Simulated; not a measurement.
# HfSn2Se6: a closer look at a trial structure

The task, for HfSn2Se6: see whether it has a gap, which orbitals make up the states near it and how charge is shared, tighten the relaxation and test it by its phonons.

Computed with an electronic-structure code (DFT PBE, scalar-relativistic, plane waves, PAW, unless a step's input says otherwise).

**1. The starting structure**

The structure is trigonal, space group P-3m1 (No. 164). The conventional cell has a = 3.838 Å, b = 3.838 Å, c = 21.152 Å, α = 90.00°, β = 90.00°, γ = 120.00°. Hf (site symmetry -3m) is surrounded by 6 Se at 2.70 Å. Sn (site symmetry 3m) is surrounded by 6 Se at 2.74 Å. Se (site symmetry 3m) has 3 Hf at 2.70 Å in its first shell of neighbours. Se (site symmetry 3m) is surrounded by 3 Sn at 2.74 Å.

Structure file:

```cif
data_structure
_symmetry_space_group_name_H-M 'P 1'
_symmetry_Int_Tables_number 1
_cell_length_a 3.8376
_cell_length_b 3.8376
_cell_length_c 21.1522
_cell_angle_alpha 90.000
_cell_angle_beta 90.000
_cell_angle_gamma 120.000
_cell_volume 269.78
loop_
_atom_site_label
_atom_site_type_symbol
_atom_site_fract_x
_atom_site_fract_y
_atom_site_fract_z
_atom_site_occupancy
Hf1 Hf 0.00000 0.00000 0.00000 1
Sn1 Sn 0.00000 0.00000 0.33283 1
Sn2 Sn 0.00000 0.00000 0.66717 1
Se1 Se 0.33333 0.66667 0.07317 1
Se2 Se 0.33333 0.66667 0.40874 1
Se3 Se 0.33333 0.66667 0.74308 1
Se4 Se 0.66667 0.33333 0.25692 1
Se5 Se 0.66667 0.33333 0.59126 1
Se6 Se 0.66667 0.33333 0.92683 1
```

The cell was relaxed beforehand at this level, from a generated guess; it needn't be the stable form of this composition. At a tolerance of 0.02 Å it has space group P-3m1 (No. 164); it has 29.98 Å³/atom, an uncorrected energy of -0.67 eV/atom over the elements.

**2. Static run: bands, density of states and charges**

input.yaml

```yaml
crystal:
  lattice:
    - [3.8375998983, -2.89e-08, 0.0]
    - [-1.9187999241, 3.3234590159, 0.0]
    - [0.0, 0.0, 21.1522325]
  atoms:
    - { symbol: Hf, position: [0.0, 0.0, 0.0] }
    - { symbol: Sn, position: [0.0, 0.0, 0.332827] }
    - { symbol: Sn, position: [0.0, 0.0, 0.667173] }
    - { symbol: Se, position: [0.3333333333, 0.6666666667, 0.073174] }
    - { symbol: Se, position: [0.3333333333, 0.6666666667, 0.408739] }
    - { symbol: Se, position: [0.3333333333, 0.6666666667, 0.743082] }
    - { symbol: Se, position: [0.6666666667, 0.3333333333, 0.256918] }
    - { symbol: Se, position: [0.6666666667, 0.3333333333, 0.591261] }
    - { symbol: Se, position: [0.6666666667, 0.3333333333, 0.926826] }
basis:
  ecutwfc: 420
kpoints:
  mp_grid: { grid: [12, 12, 2] }
  band_path:
    path:
      - [[0.0, 0.0, 0.0], [0.5, 0.0, 0.0], [0.33333333, 0.33333333, 0.0], [0.0, 0.0, 0.0], [0.0, 0.0, 0.5], [0.5, 0.0, 0.5], [0.33333333, 0.33333333, 0.5], [0.0, 0.0, 0.5]]
      - [[0.5, 0.0, 0.5], [0.5, 0.0, 0.0]]
      - [[0.33333333, 0.33333333, 0.5], [0.33333333, 0.33333333, 0.0]]
    npoints: 14
hamiltonian:
  xc: pbe
scf:
  occupations: { method: gaussian, width: 0.02 }
  n_extra_bands: 22
output:
  forces: true
  stress: true
  eigenvalues: true
  populations: true
  dos: { projected: true, de: 0.02, nscf_kmesh: { grid: [18, 18, 3] } }
  bader: true
  write_density: true
  write_potential: true
  elf: true
  volumetric_format: npy
```

Command:

```console
$ dft run input.yaml --threads 4 --pin off --max-ram 8192MiB --backend cpu --events-out ev --progress --plain --runs-dir out
```

Standard output:

```text
Warning: RAYON_NUM_THREADS=4 ignored (pool sized by the plan → 4); use --threads N
scf.n_extra_bands = 22 over 75 filled bands (N_el = 150.0): the run solves 97 bands
Engine: dft, aarch64-unknown-linux-gnu
Pseudopotentials: kind: paw
Pseudopotential: Hf, paw, valence charge 26, recommended cutoff 420 eV (normal), Hf.paw
Pseudopotential: Sn, paw, valence charge 14, recommended cutoff 420 eV (normal), Sn.paw
Pseudopotential: Se, paw, valence charge 16, recommended cutoff 420 eV (normal), Se.paw
Functional definition: PBE
  parameter kappa = 0.804
  parameter beta = 0.06672455060314922
  exchange = pbe_x(kappa = kappa, mu = beta*pi^2/3)
  correlation = pbe_c(beta = beta)
Crystal: 9 atoms, lattice volume = 269.778 Å³
Basis set: ecut = 420 eV, 5219 PW (Γ), exchange–correlation on 54×54×288 points (8 copies of the dense FFT grid, shifted against one another)
Bands: 97, of which v1, the nominal top of the filled ones, is band 75 counted from 1 (74 counted from 0)
Symmetry: 12 space group operations
Space group: P-3m1 (ITA 164), of the structure as read, at distance tolerance 6.5e-5 Å
k-points: 38 of 288
Non-local potential: Hf, projectors of the file, l = 0: 3, l = 1: 2, l = 2: 2, l = 3: 3
Non-local potential: Sn, projectors of the file, l = 0: 2, l = 1: 2, l = 2: 2, l = 3: 2
Non-local potential: Se, projectors of the file, l = 0: 2, l = 1: 2, l = 2: 3, l = 3: 1
PAW form: soft (Blöchl's): semilocal exchange-correlation on the pseudo side does not see the compensation charge
PAW one-centre angular grid: Hf, 590 points (default); XC on 64 Gauss nodes
PAW one-centre angular grid: Sn, 590 points (default); XC on 64 Gauss nodes
PAW one-centre angular grid: Se, 590 points (default); XC on 64 Gauss nodes
Initial density: superposition of atomic densities (neutral atoms: chi_scale 0, normalization atom), corrected by the library's trained network
Initial wavefunctions: pseudopotential atomic-orbital guess
Functional: x = pbe(κ = 0.804, μ = 0.2195149727645171), c = pbe(β = 0.06672455060314922)
SCF iter   1: F=—  HF=-60590.313563 eV  |F-HF|=—  |Δ(HF+E_count)|=         —  Δρ=1.38e-3  dr2=1.19e-2  ethr=1.77e-3  ⟨swp⟩=6.0  Hψ=13681  notcnv=0  defer=120
preconditioner: auto → Resta (q_TF=auto, 2.474 Å⁻¹)  ε∞=2.7  [insulator: Δε(μ)=0.569 eV  Ē_g=15.616 eV  σ=0.020 eV  W_gap=1.00  n_scr=82 (ndim 8)  ℏωp=20.5 eV  f_vac=0.211  D(μ)=0.00/eV (n_scr^D=0)  ε∞_Penn≈2.7]
SCF iter   2: F=—  HF=-60590.312836 eV  |F-HF|=—  |Δ(HF+E_count)|=   7.27e-4  Δρ=8.58e-4  dr2=3.74e-3  ethr=7.97e-6  ⟨swp⟩=2.0  Hψ=5432  notcnv=0  defer=624
SCF iter   3: F=—  HF=-60590.313263 eV  |F-HF|=—  |Δ(HF+E_count)|=   4.27e-4  Δρ=5.17e-4  dr2=2.86e-3  ethr=2.50e-6  ⟨swp⟩=2.0  Hψ=3667  notcnv=0  defer=624
SCF iter   4: F=—  HF=-60590.313256 eV  |F-HF|=—  |Δ(HF+E_count)|=   6.61e-6  Δρ=2.36e-4  dr2=1.89e-4  ethr=1.91e-6  ⟨swp⟩=2.0  Hψ=3464  notcnv=0  defer=624
SCF iter   5: F=—  HF=-60590.313370 eV  |F-HF|=—  |Δ(HF+E_count)|=   1.14e-4  Δρ=5.64e-5  dr2=1.90e-5  ethr=1.26e-7  ⟨swp⟩=2.0  Hψ=4100  notcnv=0  defer=624
SCF iter   6: F=—  HF=-60590.313457 eV  |F-HF|=—  |Δ(HF+E_count)|=   8.70e-5  Δρ=3.28e-5  dr2=5.21e-6  ethr=1.27e-8  ⟨swp⟩=2.0  Hψ=5884  notcnv=0  defer=624
SCF iter   7: F=—  HF=-60590.313461 eV  |F-HF|=—  |Δ(HF+E_count)|=   3.73e-6  Δρ=1.07e-5  dr2=4.50e-7  ethr=3.47e-9  ⟨swp⟩=2.0  Hψ=5894  notcnv=0  defer=624
SCF iter   8: F=-60590.313462 eV  HF=-60590.313461 eV  |F-HF|=9.80e-8  |Δ(HF+E_count)|=   3.45e-7  Δρ=4.16e-6  dr2=4.83e-8  ethr=6.67e-11  ⟨swp⟩=15.0  Hψ=34253  notcnv=0
SCF 1 converged in 8 iterations: F = -60590.313462 eV  dr2 = 4.83e-8
NSCF: frozen V_eff on 129 k-points
NSCF: frozen V_eff on 101 k-points
SCF converged after 8 iterations
Free energy (F): -60590.313462 eV
Harris-Foulkes:  -60590.313461 eV  (|F-HF|=9.80e-8)
Internal energy: -60590.313462 eV  (E = F + TS)
E sigma→0 (E₀):  -60590.313462 eV
Fermi energy:    7.040733 eV
--- Per-component energies (eV) ---
  E_band       = -2946.345648
  E_kinetic    = 1502.350747
  E_local      = -31002.154672  (includes V_loc(G=0)·N_el)
  E_nonlocal   = -4881.451162
  E_hartree    = 15230.455557
  E_xc         = -1685.462061
  E_vxc        = -1041.503978  (∫ρ·V_xc dr)
  E_paw        = -26675.650209  (= ΣΔE_a)
  E_vpaw       = 2015.502863  (= ΣTr[D̂ρ^β])
  E_aug_tail   = -0.003617  (compensation charges beyond the density's cutoff)
  E_ewald      = -13078.398045
  E_smearing   = -0.000000  (= −TS)
  E_closure    = 0.000000  (closes the sum)
  Σ components = -60590.313462   (vs F -60590.313462, Δ=0.00e0)
--- Forces (eV/Å), atoms counted from 1 ---
  atom   1  Hf    -0.00000000     0.00000000     0.00000000
  atom   2  Sn    -0.00000000     0.00000000    -0.00002175
  atom   3  Sn     0.00000000    -0.00000000     0.00002175
  atom   4  Se     0.00000000     0.00000000    -0.00253175
  atom   5  Se    -0.00000000    -0.00000000    -0.00158684
  atom   6  Se     0.00000000    -0.00000000    -0.00144609
  atom   7  Se     0.00000000     0.00000000     0.00144609
  atom   8  Se     0.00000000     0.00000000     0.00158684
  atom   9  Se    -0.00000000    -0.00000000     0.00253175
  max |Σ_I F_I| component: 6.95e-18 eV/Å
--- Stress (GPa, compression-positive) ---
        0.003304       0.000000      -0.000000
       -0.000000       0.003304      -0.000000
       -0.000000      -0.000000      -0.007098
  P = ⅓ Tr σ = -0.0002 GPa (-0.002 kbar)
--- Band table (eV; the first three rows and the last of 38) ---
  k-point 0: bands = ["-55.7551", "-40.1177", "-40.1177", "-40.1177", "-40.1177", "-40.1177", "-40.1177", "-40.1177", "-40.1177", "-40.0937", "-40.0937", "-40.0937", "-40.0937", "-40.0934", "-40.0934", "-40.0934", "-40.0934", "-40.0843", "-40.0843", "-40.0842", "-40.0842", "-39.8738", "-39.8738", "-39.8734", "-39.8734", "-39.8669", "-39.8669", "-39.8665", "-39.8665", "-39.8631", "-39.8630", "-24.3870", "-24.3219", "-24.3219", "-14.5747", "-14.5747", "-14.5747", "-14.5747", "-14.5380", "-14.5380", "-14.5286", "-14.5286", "-14.5286", "-14.5286", "-6.8790", "-6.8592", "-6.2165", "-5.8137", "-5.7309", "-5.7061", "-5.7061", "-5.7007", "-5.7007", "-5.6983", "-5.6130", "-5.5762", "-5.0496", "0.8370", "0.9812", "2.6872", "4.3635", "4.3635", "5.1866", "5.3974", "6.1152", "6.1152", "6.1254", "6.1254", "6.1377", "6.4925", "6.4925", "6.5085", "6.5085", "6.8168", "6.8168", "7.9364", "8.3618", "8.3618", "8.4556", "8.8821", "9.6682", "9.7176", "11.1622", "11.1622", "11.1954", "11.1954", "11.6040", "11.8517", "11.8517", "12.0855", "13.8464", "13.9671", "15.0240", "15.0824", "15.3790", "15.3790", "15.3979"]
  k-point 1: bands = ["-55.7551", "-40.1177", "-40.1177", "-40.1177", "-40.1177", "-40.1177", "-40.1177", "-40.1177", "-40.1177", "-40.0937", "-40.0937", "-40.0937", "-40.0937", "-40.0934", "-40.0934", "-40.0934", "-40.0934", "-40.0843", "-40.0843", "-40.0842", "-40.0842", "-39.8738", "-39.8738", "-39.8734", "-39.8734", "-39.8669", "-39.8669", "-39.8665", "-39.8665", "-39.8631", "-39.8630", "-24.3870", "-24.3219", "-24.3219", "-14.5747", "-14.5747", "-14.5747", "-14.5747", "-14.5380", "-14.5380", "-14.5286", "-14.5286", "-14.5286", "-14.5286", "-6.8789", "-6.8593", "-6.2164", "-5.8138", "-5.7309", "-5.7061", "-5.7061", "-5.7007", "-5.7007", "-5.6983", "-5.6145", "-5.5746", "-5.0497", "0.8408", "0.9765", "2.6904", "4.3635", "4.3635", "5.0646", "5.6459", "5.9840", "6.1150", "6.1150", "6.1255", "6.1255", "6.4921", "6.4921", "6.5089", "6.5089", "6.8168", "6.8168", "8.0350", "8.3618", "8.3618", "8.3666", "8.8945", "9.6758", "9.7124", "11.1634", "11.1634", "11.1940", "11.1940", "11.6041", "11.8518", "11.8518", "12.0855", "13.7391", "14.1419", "14.8342", "15.2816", "15.2997", "15.3839", "15.3839"]
  k-point 2: bands = ["-55.7549", "-40.1177", "-40.1177", "-40.1177", "-40.1177", "-40.1177", "-40.1177", "-40.1177", "-40.1177", "-40.0937", "-40.0937", "-40.0937", "-40.0937", "-40.0935", "-40.0935", "-40.0934", "-40.0934", "-40.0843", "-40.0843", "-40.0842", "-40.0842", "-39.8737", "-39.8737", "-39.8735", "-39.8734", "-39.8669", "-39.8669", "-39.8665", "-39.8665", "-39.8631", "-39.8630", "-24.3855", "-24.3289", "-24.3235", "-14.5770", "-14.5770", "-14.5721", "-14.5721", "-14.5363", "-14.5363", "-14.5305", "-14.5305", "-14.5286", "-14.5286", "-6.8139", "-6.7941", "-6.1591", "-5.8078", "-5.7305", "-5.7061", "-5.7061", "-5.7004", "-5.6992", "-5.6955", "-5.5670", "-5.5311", "-5.0518", "0.8313", "0.9622", "2.7631", "4.1702", "4.3964", "5.1916", "5.3980", "5.4912", "5.6232", "5.8848", "5.8986", "6.0811", "6.1598", "6.2410", "6.2865", "6.5494", "6.5709", "6.6006", "8.3559", "8.3963", "8.6114", "8.7299", "9.1344", "10.1086", "10.1491", "10.9887", "11.1231", "11.3160", "11.3198", "11.3525", "11.7955", "11.9385", "12.7608", "13.8936", "14.0931", "14.6274", "14.8533", "15.1292", "15.3524", "15.4684"]
  k-point 37: bands = ["-55.7521", "-40.1174", "-40.1174", "-40.1174", "-40.1174", "-40.1174", "-40.1174", "-40.1174", "-40.1174", "-40.0938", "-40.0938", "-40.0937", "-40.0937", "-40.0937", "-40.0937", "-40.0935", "-40.0935", "-40.0840", "-40.0840", "-40.0840", "-40.0840", "-39.8735", "-39.8733", "-39.8733", "-39.8730", "-39.8668", "-39.8668", "-39.8668", "-39.8665", "-39.8627", "-39.8627", "-24.3929", "-24.3929", "-24.3625", "-14.5850", "-14.5850", "-14.5850", "-14.5850", "-14.5313", "-14.5313", "-14.5313", "-14.5313", "-14.5094", "-14.5094", "-5.7432", "-5.7432", "-5.7243", "-5.7128", "-5.7096", "-5.7096", "-5.6934", "-5.0466", "-5.0466", "-5.0455", "-5.0455", "-4.9899", "-4.9899", "-0.4707", "-0.4641", "2.9331", "2.9331", "2.9506", "3.0044", "3.0044", "3.3133", "3.3645", "3.4166", "3.4166", "4.8389", "4.8664", "4.8664", "5.6011", "5.6011", "5.7957", "5.7957", "8.2253", "8.4091", "8.9585", "9.7291", "9.7291", "11.4878", "11.4878", "11.6520", "11.6520", "12.1777", "12.1777", "12.9224", "13.0829", "13.6350", "14.3755", "14.7159", "14.7159", "14.8529", "15.0389", "15.4796", "15.4796", "15.5885"]
--- Löwdin populations: 9 sites ---
  site symbol       q [e]
     0     Hf     25.2266
     1     Sn     13.3581
     2     Sn     13.3581
     3     Se     16.3148
     4     Se     16.2590
     5     Se     16.2593
     6     Se     16.2593
     7     Se     16.2590
     8     Se     16.3148
  spilling = 0.002606 (of n_electrons = 150.000000)
--- Bader charges: 9 sites ---
  site symbol  charge [e]  shift [e]
     0     Hf      1.9944     0.0012
     1     Sn      1.2442     0.0016
     2     Sn      1.2442     0.0016
     3     Se     -0.9985     0.0006
     4     Se     -0.6221     0.0008
     5     Se     -0.6208     0.0008
     6     Se     -0.6208     0.0008
     7     Se     -0.6221     0.0008
     8     Se     -0.9986     0.0006
  estimated error of the sums over rays = 8.3e-4 e
```

Wall time 97 s (4 threads of Arm Neoverse V2, shared host); peak memory 2.2 GiB.

Site by site:

```csv
atom,Löwdin electrons,Bader charge (e),Bader volume (Å³)
Hf1,25.23,+1.99,14.0
Sn2,13.36,+1.24,17.6
Sn3,13.36,+1.24,17.6
Se4,16.31,-1.00,36.8
Se5,16.26,-0.62,35.7
Se6,16.26,-0.62,35.8
Se7,16.26,-0.62,35.8
Se8,16.26,-0.62,35.7
Se9,16.31,-1.00,36.8
```

The Löwdin counts miss 0.39 of the 150 electrons, which the atomic orbitals do not span, so they are no charges.

bands.tsv at the labelled points (eV, zero at the valence-band top; the bands nearest the gap):

```tsv
point	band 72	band 73	band 74	band 75	band 76	band 77	band 78	band 79
Γ	-0.31	-0.31	0.00	0.00	1.12	1.54	1.54	1.64
M	-1.05	-0.95	-0.61	-0.57	0.47	0.56	0.86	3.15
K	-1.21	-1.21	-1.03	-1.03	1.40	1.60	2.14	2.91
Γ	-0.31	-0.31	0.00	0.00	1.12	1.54	1.54	1.64
A	-0.31	-0.31	0.00	0.00	1.22	1.54	1.54	1.55
L	-1.04	-0.97	-0.61	-0.56	0.45	0.59	0.85	3.15
H	-1.22	-1.22	-1.02	-1.02	1.41	1.59	2.14	2.91
A	-0.31	-0.31	0.00	0.00	1.22	1.54	1.54	1.55
L	-1.04	-0.97	-0.61	-0.56	0.45	0.59	0.85	3.15
M	-1.05	-0.95	-0.61	-0.57	0.47	0.56	0.86	3.15
H	-1.22	-1.22	-1.02	-1.02	1.41	1.59	2.14	2.91
K	-1.21	-1.21	-1.03	-1.03	1.40	1.60	2.14	2.91
```

Highest filled and lowest empty level along the path:

```
distance (1/Å)  highest filled (eV)  lowest empty (eV)
          0.00                 0.00               1.12
          0.27                -0.23               1.47
          0.54                -0.38               1.08
          0.81                -0.54               0.56
          1.02                -0.65               0.57
          1.18                -0.89               1.13
          1.34                -0.92               1.40
          1.49                -1.03               1.40
          1.80                -0.74               1.61
          2.11                -0.50               1.77
          2.43                -0.23               1.54
          2.60                 0.00               1.12
          2.65                 0.00               1.15
          2.69                 0.00               1.20
          2.73                 0.00               1.22
          3.00                -0.23               1.47
          3.27                -0.38               1.08
          3.54                -0.54               0.55
          3.75                -0.65               0.55
          3.91                -0.90               1.12
          4.07                -0.91               1.40
          4.22                -1.02               1.41
          4.53                -0.74               1.61
          4.85                -0.51               1.77
          5.16                -0.23               1.60
          5.32                -0.56               0.45
          5.37                -0.57               0.45
          5.41                -0.57               0.46
          5.45                -0.57               0.47
          5.48                -1.02               1.41
          5.53                -1.02               1.41
          5.57                -1.03               1.40
          5.61                -1.03               1.40
```

Counts of states by energy window (eV from the valence-band top), total and by projection:

```csv
from,to,total,Hf 5d,Sn 5s,Sn 5p,Se 4p
-7,-6,2.18,0.00,1.08,0.00,0.71
-6,-5,0.37,0.00,0.13,0.00,0.14
-5,-4,3.10,0.20,0.00,0.68,1.89
-4,-3,5.66,0.51,0.03,0.84,3.89
-3,-2,8.94,1.18,0.04,1.11,6.29
-2,-1,7.70,0.32,0.03,0.39,6.73
-1,0,6.59,0.10,0.01,0.10,6.27
0,1,0.84,0.13,0.22,0.01,0.43
1,2,4.99,1.45,1.00,0.09,2.24
2,3,2.35,1.59,0.06,0.02,0.57
3,4,3.18,1.59,0.01,0.76,0.43
4,5,7.50,1.29,0.01,2.79,2.02
5,6,8.38,0.75,0.01,2.82,2.15
```

A further 115 or so states lie below the table's range.

Density in a lattice plane of the grid's cell (edges 3.84 and 21.15 Å, at 0.000 of the third edge), which holds Hf and Sn.

Ten even steps from ' ' (0.00 e/Å³) to '@' (35.47 e/Å³):
```
            
            
            
            
            
            
::          
            
            
            
            
            
::          
            
            
            
            
            
            
@@..      ..
```
Columns run along the first of these edges and rows up along the second, over one cell in 6 and 20 even steps from the bottom left corner. Atoms in the plane (fractional): Hf at (0.00, 0.00), Sn at (0.00, 0.33), Sn at (0.00, 0.67).

ELF in the same plane.

Values, 12 rows by 6 columns:
```
0.06 0.27 0.68 0.73 0.69 0.27
0.00 0.00 0.01 0.01 0.01 0.00
0.09 0.20 0.63 0.72 0.63 0.20
0.00 0.16 0.24 0.12 0.24 0.16
0.08 0.19 0.63 0.72 0.63 0.19
0.00 0.00 0.01 0.01 0.01 0.00
0.08 0.19 0.63 0.72 0.63 0.19
0.00 0.16 0.24 0.12 0.24 0.16
0.09 0.20 0.63 0.72 0.63 0.20
0.00 0.00 0.01 0.01 0.01 0.00
0.06 0.27 0.69 0.73 0.68 0.27
0.75 0.75 0.09 0.23 0.09 0.75
```
Columns run along the first of these edges and rows up along the second, over one cell in 6 and 12 even steps from the bottom left corner. Atoms in the plane (fractional): Hf at (0.00, 0.00), Sn at (0.00, 0.33), Sn at (0.00, 0.67).

Both are smooth fields of the valence electrons: close to the nuclei they are not physical.

The highest ELF values outside the cores: 0.87 beside Se, off the lines to its neighbours, 0.9 Å from Se; 0.81 on the Se–Hf line, 0.9 Å from Se; 0.80 on the Se–Sn line, 0.9 Å from Se.

**3. Variant: xc rpbe, occupations.method tetrahedron, width left out**

input.yaml

```yaml
crystal:
  lattice:
    - [3.8375998983, -2.89e-08, 0.0]
    - [-1.9187999241, 3.3234590159, 0.0]
    - [0.0, 0.0, 21.1522325]
  atoms:
    - { symbol: Hf, position: [0.0, 0.0, 0.0] }
    - { symbol: Sn, position: [0.0, 0.0, 0.332827] }
    - { symbol: Sn, position: [0.0, 0.0, 0.667173] }
    - { symbol: Se, position: [0.3333333333, 0.6666666667, 0.073174] }
    - { symbol: Se, position: [0.3333333333, 0.6666666667, 0.408739] }
    - { symbol: Se, position: [0.3333333333, 0.6666666667, 0.743082] }
    - { symbol: Se, position: [0.6666666667, 0.3333333333, 0.256918] }
    - { symbol: Se, position: [0.6666666667, 0.3333333333, 0.591261] }
    - { symbol: Se, position: [0.6666666667, 0.3333333333, 0.926826] }
basis:
  ecutwfc: 420
kpoints:
  mp_grid: { grid: [12, 12, 2] }
hamiltonian:
  xc: rpbe
scf:
  occupations: { method: tetrahedron }
output:
  forces: true
  eigenvalues: true
  stress: true
```

Command:

```console
$ dft run input.yaml --threads 4 --pin off --max-ram 8192MiB --backend cpu --events-out ev --progress --plain --runs-dir out
```

Standard output, shortened:

```text
Warning: output.forces, output.stress, relax.cell or npt_langevin: where a Kohn–Sham band that disperses or a degenerate level is filled in part under the method tetrahedron, the forces or the stress that this run publishes need not agree with its energy (scf.occupations.method in the [...]
Warning: RAYON_NUM_THREADS=4 ignored (pool sized by the plan → 4); use --threads N
[...]
[... 3 set-up lines as earlier in the session ...]
[...]
  atom   2  Sn    -0.00000000     0.00000000    -0.00014605
  atom   3  Sn     0.00000000    -0.00000000     0.00014605
  atom   4  Se     0.00000000     0.00000000     0.14464100
  atom   5  Se    -0.00000000    -0.00000000     0.08664114
  atom   6  Se    -0.00000000    -0.00000000     0.08912687
  atom   7  Se     0.00000000     0.00000000    -0.08912687
  atom   8  Se     0.00000000     0.00000000    -0.08664114
[...]
--- Stress (GPa, compression-positive) ---
        1.622549      -0.000000      -0.000000
       -0.000000       1.622549      -0.000000
       -0.000000      -0.000000       1.380141
  P = ⅓ Tr σ = 1.5417 GPa (15.417 kbar)
--- Band table (eV; the first three rows and the last of 38) ---
[...]
```

Wall time 13 s (4 threads of Arm Neoverse V2, shared host); peak memory 1.2 GiB.

```csv
run,ending,energy change,pressure (GPa),gap (eV),force (eV/Å),cycles,time
step 2,converged,-,0.0,0.45,0.00,8,97 s
variant,converged,not comparable,1.5,0.54,0.14,9,13 s
```

After a change of functional the difference of the totals has no physical meaning; the pressure goes from 0.0 to 1.5 GPa, the gap on the mesh goes from 0.45 to 0.54 eV and the largest force goes from 0.00 to 0.14 eV/Å. The smearing changed too.

[end of part 1 of 3]
